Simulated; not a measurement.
# Rh3Cl: a trial structure relaxed, part 2 of 2

Where does Rh3Cl go from the start given, Li3N type (P6/mmm, No. 191)?

DFT PBE, scalar-relativistic, plane waves, PAW.

### 4 Full relaxation

input.yaml reads:

```yaml
crystal:
  lattice:
    - [4.4409857793, 0.0, 0.0]
    - [-2.2204928897, 3.8460065027, 0.0]
    - [0.0, 0.0, 4.3881485989]
  atoms:
    - { symbol: Rh, position: [0.0, 0.0, 0.5], spin: 0.83 }
    - { symbol: Rh, position: [0.3333333333, 0.6666666667, 0.0], spin: 0.83 }
    - { symbol: Rh, position: [0.6666666667, 0.3333333333, 0.0], spin: 0.83 }
    - { symbol: Cl, position: [0.0, 0.0, 0.0] }
basis:
  ecutwfc: 420
kpoints:
  mp_grid: { grid: [12, 12, 10] }
hamiltonian:
  xc: pbe
scf:
  occupations: { method: gaussian, width: 0.1 }
output:
  forces: true
  stress: true
  eigenvalues: true
  populations: true
magnetization:
  spin_polarized: true
relax:
  adjacent_minimum: "off"
  f_tol: 0.01
  max_steps: 80
  cell: { stress_tol: 0.05 }
```

Started as:

```sh
$ dft run input.yaml --threads 1 --pin off --max-ram 2560MiB --backend cpu --events-out ev --progress --plain --runs-dir out
```

The program printed:

```text
Warning: RAYON_NUM_THREADS=1 ignored (pool sized by the plan → 1); use --threads N
Engine: dft, x86_64-unknown-linux-gnu
Pseudopotentials: kind: paw
Pseudopotential: Rh, paw, valence charge 17, recommended cutoff 420 eV (normal), Rh.paw
Pseudopotential: Cl, paw, valence charge 7, recommended cutoff 420 eV (normal), Cl.paw
Functional definition: PBE
  parameter kappa = 0.804
  parameter beta = 0.06672455060314922
  exchange = pbe_x(kappa = kappa, mu = beta*pi^2/3)
  correlation = pbe_c(beta = beta)
Crystal: 4 atoms, lattice volume = 74.950 Å³
Basis set: ecut = 420 eV, 1497 PW (Γ), exchange–correlation on 60×60×60 points (8 copies of the dense FFT grid, shifted against one another)
Bands: 37, of which v1, the nominal top of the filled ones, is band 29 counted from 1 (28 counted from 0)
Symmetry: 24 space group operations
Space group: P6/mmm (ITA 191), of the structure as read, at distance tolerance 4.2e-5 Å
Magnetic group: BNS 191.233 (UNI 1463), of the structure as read, at distance tolerance 4.2e-5 Å
k-points: 114 of 1440
Non-local potential: Rh, projectors of the file, l = 0: 3, l = 1: 2, l = 2: 2, l = 3: 1
Non-local potential: Cl, projectors of the file, l = 0: 2, l = 1: 2, l = 2: 2
PAW form: soft (Blöchl's): semilocal exchange-correlation on the pseudo side does not see the compensation charge
PAW one-centre angular grid: Rh, 590 points (default); XC on 64 Gauss nodes
PAW one-centre angular grid: Cl, 110 points (default); XC on 64 Gauss nodes
Initial density: superposition of atomic densities (chi_scale 0.1, normalization cell, long waves kept (reshape's long-wave potential 0.00 eV rms))
Starting moments: Σ|m| = 2.49 μB on 3 of 4 sites
Initial wavefunctions: pseudopotential atomic-orbital guess
Functional: x = pbe(κ = 0.804, μ = 0.2195149727645171), c = pbe(β = 0.06672455060314922)
SCF iter   1: F=—  HF=-20283.805540 eV  |F-HF|=—  |Δ(HF+E_count)|=         —  Δρ=3.36e-2 (↑3.36e-2 ↓3.06e-2)  dr2=3.95e0  dr2_m=3.70e-2  M=2.119 μB ∫|m|=2.139 μB  β_m=0.30  ethr=3.10e-3  ⟨swp⟩=5.9  Hψ=32161  notcnv=0  defer=6
Mixer restart at iter 1: flushing history
preconditioner: auto → Kerker (q_TF=auto, 2.614 Å⁻¹)  [metal: Δε(μ)=0.001 eV  Ē_g=7.523 eV  σ=0.100 eV  W_gap=0.00  n_scr=20 (ndim 8)  ℏωp=25.0 eV  f_vac=0.022  D(μ)=8.06/eV (n_scr^D=108)]
spin=Collinear: Kerker preconditioning applied to the charge; magnetization (m = ρ↑ − ρ↓) channel mixes plain (no charge-response kernel on spin).
SCF iter   2: F=—  HF=-20283.450715 eV  |F-HF|=—  |Δ(HF+E_count)|=   3.55e-1  Δρ=2.35e-2 (↑2.35e-2 ↓2.07e-2)  dr2=1.86e0  dr2_m=2.20e-2  M=2.110 μB ∫|m|=2.134 μB  β_m=0.61  ethr=3.10e-3  ⟨swp⟩=2.0  Hψ=11323  notcnv=0  defer=338
SCF iter   3: F=—  HF=-20283.081665 eV  |F-HF|=—  |Δ(HF+E_count)|=   3.69e-1  Δρ=4.30e-3 (↑4.07e-3 ↓4.30e-3)  dr2=5.83e-2  dr2_m=2.50e-3  M=2.074 μB ∫|m|=2.116 μB  β_m=0.79  ethr=3.10e-3  ⟨swp⟩=2.1  Hψ=13752  notcnv=0  defer=380
SCF iter   4: F=—  HF=-20283.081637 eV  |F-HF|=—  |Δ(HF+E_count)|=         —  Δρ=3.24e-3 (↑2.28e-3 ↓3.24e-3)  dr2=1.12e-2  dr2_m=3.48e-3  M=2.090 μB ∫|m|=2.138 μB  β_m=0.79  ethr=1.01e-4  ⟨swp⟩=1.9  Hψ=13450  notcnv=0  defer=349
Mixer restart at iter 4: flushing history
SCF iter   5: F=—  HF=-20283.081366 eV  |F-HF|=—  |Δ(HF+E_count)|=   2.71e-4  Δρ=1.46e-3 (↑1.39e-3 ↓1.46e-3)  dr2=3.68e-3  dr2_m=8.61e-4  M=2.112 μB ∫|m|=2.159 μB  β_m=0.90  ethr=1.94e-5  ⟨swp⟩=1.7  Hψ=9817  notcnv=0  defer=349
SCF iter   6: F=—  HF=-20283.081154 eV  |F-HF|=—  |Δ(HF+E_count)|=   2.12e-4  Δρ=7.69e-4 (↑4.00e-4 ↓7.69e-4)  dr2=5.93e-4  dr2_m=1.73e-4  M=2.153 μB ∫|m|=2.201 μB  β_m=0.95  ethr=6.35e-6  ⟨swp⟩=2.6  Hψ=13268  notcnv=0  defer=350
SCF iter   7: F=—  HF=-20283.081319 eV  |F-HF|=—  |Δ(HF+E_count)|=   1.64e-4  Δρ=4.04e-4 (↑4.04e-4 ↓3.57e-4)  dr2=1.46e-4  dr2_m=7.53e-5  M=2.170 μB ∫|m|=2.219 μB  β_m=0.97  ethr=1.02e-6  ⟨swp⟩=2.0  Hψ=12612  notcnv=0  defer=350
SCF iter   8: F=—  HF=-20283.081335 eV  |F-HF|=—  |Δ(HF+E_count)|=   1.61e-5  Δρ=1.85e-4 (↑1.16e-4 ↓1.85e-4)  dr2=2.48e-5  dr2_m=1.19e-5  M=2.186 μB ∫|m|=2.237 μB  β_m=0.99  ethr=2.52e-7  ⟨swp⟩=2.0  Hψ=13903  notcnv=0  defer=350
SCF iter   9: F=—  HF=-20283.081237 eV  |F-HF|=—  |Δ(HF+E_count)|=   9.79e-5  Δρ=8.69e-5 (↑4.67e-5 ↓8.69e-5)  dr2=1.22e-5  dr2_m=2.22e-6  M=2.195 μB ∫|m|=2.245 μB  β_m=0.99  ethr=4.28e-8  ⟨swp⟩=2.2  Hψ=14250  notcnv=0  defer=350
SCF iter  10: F=—  HF=-20283.081236 eV  |F-HF|=—  |Δ(HF+E_count)|=   9.27e-7  Δρ=5.19e-5 (↑1.93e-5 ↓5.19e-5)  dr2=4.07e-6  dr2_m=2.90e-7  M=2.196 μB ∫|m|=2.247 μB  β_m=0.92  ethr=2.11e-8  ⟨swp⟩=2.0  Hψ=11791  notcnv=0  defer=350
SCF iter  11: F=—  HF=-20283.081237 eV  |F-HF|=—  |Δ(HF+E_count)|=   7.45e-7  Δρ=1.13e-5 (↑6.38e-6 ↓1.13e-5)  dr2=1.32e-7  dr2_m=2.47e-8  M=2.197 μB ∫|m|=2.247 μB  β_m=0.92  ethr=7.01e-9  ⟨swp⟩=2.3  Hψ=11689  notcnv=0  defer=350
SCF iter  12: F=—  HF=-20283.081237 eV  |F-HF|=—  |Δ(HF+E_count)|=   6.66e-8  Δρ=5.82e-6 (↑2.25e-6 ↓5.82e-6)  dr2=5.93e-8  dr2_m=4.63e-9  M=2.196 μB ∫|m|=2.247 μB  β_m=0.96  ethr=2.28e-10  ⟨swp⟩=2.2  Hψ=13378  notcnv=0  defer=350
SCF iter  13: F=—  HF=-20283.081237 eV  |F-HF|=—  |Δ(HF+E_count)|=   1.25e-8  Δρ=2.07e-6 (↑1.02e-6 ↓2.07e-6)  dr2=5.89e-9  dr2_m=9.28e-10  M=2.196 μB ∫|m|=2.247 μB  β_m=0.95  ethr=1.02e-10  ⟨swp⟩=2.1  Hψ=10359  notcnv=0  defer=350
SCF iter  14: F=-20283.081237 eV  HF=-20283.081237 eV  |F-HF|=3.44e-9  |Δ(HF+E_count)|=  5.60e-10  Δρ=9.99e-7 (↑6.70e-7 ↓9.99e-7)  dr2=3.76e-9  dr2_m=7.51e-11  M=2.196 μB ∫|m|=2.247 μB  ethr=1.02e-11  ⟨swp⟩=7.5  Hψ=25828  notcnv=0
SCF 1 converged in 14 iterations: F = -20283.081237 eV  dr2 = 3.76e-9
relax step   1: F+E_penalty+E_count = -20283.08123689 eV  Δ(F+E_penalty+E_count) = +0.000e0 eV  max|allowed force component| = 3.469e-17 eV/Å  Δτ_max = 0.0000 Å  P = -0.410 GPa  Ω = 74.950 Å³  (14 SCF iters, dr2 threshold 1.00e-7 eV, accepted)
[... 15 lines left out ...]
relax step   2: F+E_penalty+E_count = -20283.08182246 eV  Δ(F+E_penalty+E_count) = -5.856e-4 eV  max|allowed force component| = 1.272e-16 eV/Å  Δτ_max = 0.0000 Å  P = -0.124 GPa  Ω = 74.690 Å³  energy of the carried Pulay correction = +1.027e-4 eV  (8 SCF iters, dr2 threshold 4.00e-7 eV, accepted)
[... 13 lines left out ...]
relax step   3: F+E_penalty+E_count = -20283.08196243 eV  Δ(F+E_penalty+E_count) = -1.400e-4 eV  max|allowed force component| = 8.327e-17 eV/Å  Δτ_max = 0.0000 Å  P = +0.004 GPa  Ω = 74.569 Å³  energy of the carried Pulay correction = +1.507e-4 eV  (9 SCF iters, dr2 threshold 2.04e-7 eV, accepted)
[... 14 lines left out ...]
relax step   4: F+E_penalty+E_count = -20283.08180597 eV  Δ(F+E_penalty+E_count) = +1.565e-4 eV  max|allowed force component| = 8.327e-17 eV/Å  Δτ_max = 0.0000 Å  P = +0.006 GPa  Ω = 74.569 Å³  stress off target by 1.04e-2 GPa  SCF on the basis re-selected at this cell (its energy is not comparable with the rows above)  (9 SCF iters)
basis re-selected at this cell: Δ(F+E_penalty+E_count) = +1.565e-4 eV, ΔP = +0.002 GPa vs the last step (what re-selecting the basis moved, of the pressure what is left beyond the Pulay correction that the steps carried, after the strain that the cell walked since its last selection, with what the two solves' SCF thresholds leave and, on support functions, any second-order correction that the steps lacked; it is no measure of the basis error at this ecutwfc). This SCF's stress stands 1.04e-2 GPa from its target on what of the cell is left free (relax.cell.stress_tol is 5.00e-2 GPa) and its largest allowed force component is 8.33e-17 eV/Å (relax.f_tol is 1.00e-2 eV/Å): within both
SCF converged after 9 iterations
Magnetization: 2.1056 μB (30.0528 up, 27.9472 down)
Absolute magnetization: 2.1542 μB (∫|ρ↑−ρ↓|, with the PAW one-centre terms)
Spin contamination: 0.0103 ħ² per cell (⟨S²⟩ above its minimum at these occupations)
Per-site moments (μB) at R_I (Å): [(0.461830160367023, 0.9024827416512919), (0.7148469367762295, 1.0564638208589292), (0.7148469367762295, 1.0564638208589292), (0.0349500691795616, 0.9024827416512919)]
Free energy (F): -20283.081806 eV
Harris-Foulkes:  -20283.081806 eV  (|F-HF|=2.18e-11)
Internal energy: -20283.037593 eV  (E = F + TS)
E sigma→0 (E₀):  -20283.059700 eV
Entropy (-TS):   -0.044213 eV (-11.053 meV/atom)
Fermi energy:    13.379648 eV
--- Per-component energies (eV) ---
  E_band       = -651.146670
  E_kinetic    = 1889.307567
  E_local      = -7118.134906  (includes V_loc(G=0)·N_el)
  E_nonlocal   = 1107.948864
  E_hartree    = 2621.620097
  E_xc         = -767.993776
  E_vxc        = -951.241505  (∫ρ·V_xc dr)
  E_paw        = -11427.875506  (= ΣΔE_a)
  E_vpaw       = -822.269305  (= ΣTr[D̂ρ^β])
  E_aug_tail   = 0.002759  (compensation charges beyond the density's cutoff)
  E_ewald      = -6587.912692
  E_smearing   = -0.044213  (= −TS)
  E_closure    = 0.000000  (closes the sum)
  Σ components = -20283.081806   (vs F -20283.081806, Δ=0.00e0)
--- Forces (eV/Å), atoms counted from 1 ---
  atom   1  Rh     0.00000000    -0.00000000     0.00000000
  atom   2  Rh     0.00000000    -0.00000000    -0.00000000
  atom   3  Rh     0.00000000     0.00000000     0.00000000
  atom   4  Cl     0.00000000     0.00000000     0.00000000
  max |Σ_I F_I| component: 3.70e-17 eV/Å
--- Stress (GPa, compression-positive) ---
        0.010390      -0.000000       0.000000
        0.000000       0.010390       0.000000
        0.000000       0.000000      -0.004274
  P = ⅓ Tr σ = 0.0055 GPa (0.055 kbar)
--- Band table (eV; the first three rows and the last of 228) ---
  k-point 0 ↑: bands = ["-65.0072", "-64.9011", "-64.5231", "-33.2536", "-33.2536", "-33.0211", "-32.8347", "-32.8347", "-32.6879", "-32.5910", "-32.2459", "-32.2459", "-5.8104", "5.3740", "5.3740", "6.6761", "9.4504", "10.1881", "10.5704", "10.5704", "10.6318", "10.6318", "10.6763", "10.6763", "11.9982", "11.9982", "12.5211", "12.9956", "12.9956", "13.1516", "14.1023", "14.1023", "18.3062", "18.6230", "18.6230", "18.6802", "21.9928"]
[... 3 lines left out ...]
--- Relaxed structure (3 steps of the walk, 3 accepted, 1 SCFs on fresh bases) ---
  F+E_penalty+E_count = -20283.08180597 eV   max|allowed force component| = 8.327e-17 eV/Å   (the final SCF, on the basis selected at the relaxed cell)
  cell:  # Å, volume = 74.5690 Å³
    - [4.43599760990548, 2.8834942412849723e-11, 3.380999009480896e-34]
    - [-2.217998804977712, 3.841686621290781, 6.519253211327224e-35]
    - [3.3407731534403536e-34, 2.672618522752283e-34, 4.375673898915355]
  atoms:
    - { symbol: Rh, position: [8.205574671180336e-36, -1.0693333199563101e-35, 0.49999999999999994] }
    - { symbol: Rh, position: [0.33333333333333326, 0.6666666666666667, 0.0] }
    - { symbol: Rh, position: [0.6666666666666667, 0.33333333333333326, 0.0] }
    - { symbol: Cl, position: [2.6174928143178696e-36, 7.041951131359401e-36, -6.434446986835036e-86] }
--- Löwdin populations: 4 sites ---
  site symbol       q [e]    m [muB]
     0     Rh     16.9566     0.5379
     1     Rh     16.9019     0.7656
     2     Rh     16.9019     0.7656
     3     Cl      6.8066     0.0605
  spilling = 0.007467 (of n_electrons = 58.000000)
```

Wall time 82 s (1 thread of Intel Xeon 6975P-C (Granite Rapids), shared host); peak memory 0.72 GiB.

Relaxation path:

```csv
step,E - E(step 1) (eV/cell),largest force component (eV/Å),pressure (GPa),volume (Å³)
1,0.0000,0.0000,-0.41,74.95
2,-0.0006,0.0000,-0.12,74.69
3,-0.0007,0.0000,0.00,74.57
4,-0.0006,0.0000,0.01,74.57
```

Step 1 is the start. Step 4 repeats the geometry before it on a plane-wave basis chosen anew for that cell, so its energy need not be comparable with the rows above.

|  | before | after | change |
| --- | --- | --- | --- |
| a (Å) | 4.441 | 4.436 | -0.1 % |
| b (Å) | 4.441 | 4.436 | -0.1 % |
| c (Å) | 4.388 | 4.376 | -0.3 % |
| volume (Å³/atom) | 18.74 | 18.64 | -0.5 % |
| shortest distance (Å) | 2.194 | 2.188 | -0.3 % |
| space group (0.01 Å) | P6/mmm | P6/mmm | same |

Forces and stress were held to the start's 24 operations: a distortion of lower symmetry was not tested.

By site:

```csv
atom,moment in the atom's sphere (μB),Löwdin electrons
Rh1,0.46,16.96
Rh2,0.71,16.90
Rh3,0.71,16.90
Cl4,0.03,6.81
```

The Löwdin counts miss 0.43 of the 58 electrons, which the atomic orbitals do not span, so they are no charges.

### 5 Results

The summary covers parts 1 to 2. Changes of volume or cell count from the first structure of part 1.

Formation energies count from the elements, computed with the same settings in runs not shown here.

```
                          quantity                                                                       value
                              cell  a = 4.436 Å, b = 4.436 Å, c = 4.376 Å, α = 90.00°, β = 90.00°, γ = 120.00°
                       space group                                                            P6/mmm (No. 191)
                            volume                                                               18.64 Å³/atom
                   gap on the mesh                                                                none (metal)
formation energy from the elements                                                              +1.263 eV/atom
                    largest moment                                                                     0.71 μB
```

In words: The space group stayed P6/mmm, and from the first guess the volume went from 16.85 to 18.64 Å³/atom. The formation energy of +1.26 eV/atom is positive, so the elements lie lower than this structure; another structure of the compound can lie lower.
